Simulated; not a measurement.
# LaS: the cost of one run

Program: an electronic-structure code. Level of theory: DFT PBE, scalar-relativistic, plane waves, PAW. These are calculated values, not measurements.

1 further run of the same task is left out (set aside as unsound or not needed).

### 1 Starting point

The structure is cubic, space group Fm-3m (No. 225). The conventional cell has a = 5.883 Å, b = 5.883 Å, c = 5.883 Å, α = 90.00°, β = 90.00°, γ = 90.00°. La (site symmetry m-3m) is surrounded by 6 S at 2.94 Å. S (site symmetry m-3m) has 6 La at 2.94 Å as nearest neighbours.

As a file:

```
CELL_PARAMETERS angstrom
0.00000 2.94156 2.94156
2.94156 0.00000 2.94156
2.94156 2.94156 0.00000
ATOMIC_POSITIONS crystal
La 0.00000 0.00000 0.00000
S 0.50000 0.50000 0.50000
```

This cell was relaxed beforehand with the same method: volume 25.45 Å³/atom, gap on the mesh none (metal).

Bulk energy on matching settings, from an earlier run: -3578.2499 eV/atom.

### 2 Cutting the (100) slab

Miller indices refer to the conventional cell of the relaxed bulk, Fm-3m (No. 225): a = 5.883 Å, b = 5.883 Å, c = 5.883 Å, α = 90.00°, β = 90.00°, γ = 90.00°.

The slab is a (100) slab, 2.9 Å thick as cut, with 15 Å of vacuum; its outer planes are LaS (top) and LaS (bottom).

The slab as cut. Layers, bottom to top:

| plane | atoms per cell | height over the lowest (Å) |
| --- | --- | --- |
| 1 | LaS | 0.00 |
| 2 | LaS | 2.94 |

### 3 Single point on the unrelaxed (100) slab

A dipole layer in the vacuum cancels the field that periodic copies would set up if the slab's two faces differ.

input.yaml reads:

```yaml
crystal:
  lattice:
    - [4.1600002044, 0.0, 0.0]
    - [0.0, 4.1600002044, 0.0]
    - [0.0, 0.0, 17.9415643542]
  atoms:
    - { symbol: La, position: [0.5, 0.5, 0.4180237493] }
    - { symbol: S, position: [0.0, 0.0, 0.4180237493] }
    - { symbol: La, position: [0.0, 0.0, 0.5819762507] }
    - { symbol: S, position: [0.5, 0.5, 0.5819762507] }
basis:
  ecutwfc: 420
kpoints:
  mp_grid: { grid: [8, 8, 1] }
hamiltonian:
  xc: pbe
scf:
  occupations: { method: gaussian, width: 0.1 }
output:
  forces: true
  stress: true
  eigenvalues: true
  write_density: true
  write_potential: true
  elf: true
  volumetric_format: npy
efield:
  axis: 3
  dipole_correction: true
```

Run with:

```sh
dft run input.yaml --threads 1 --pin off --max-ram 2560MiB --backend cpu --events-out ev --progress --plain --runs-dir out
```

**Question.** How long does this run take on 1 thread of Arm Neoverse V1, shared host, and how much memory does it need?

About 16 s, with a peak of 0.44 GiB.
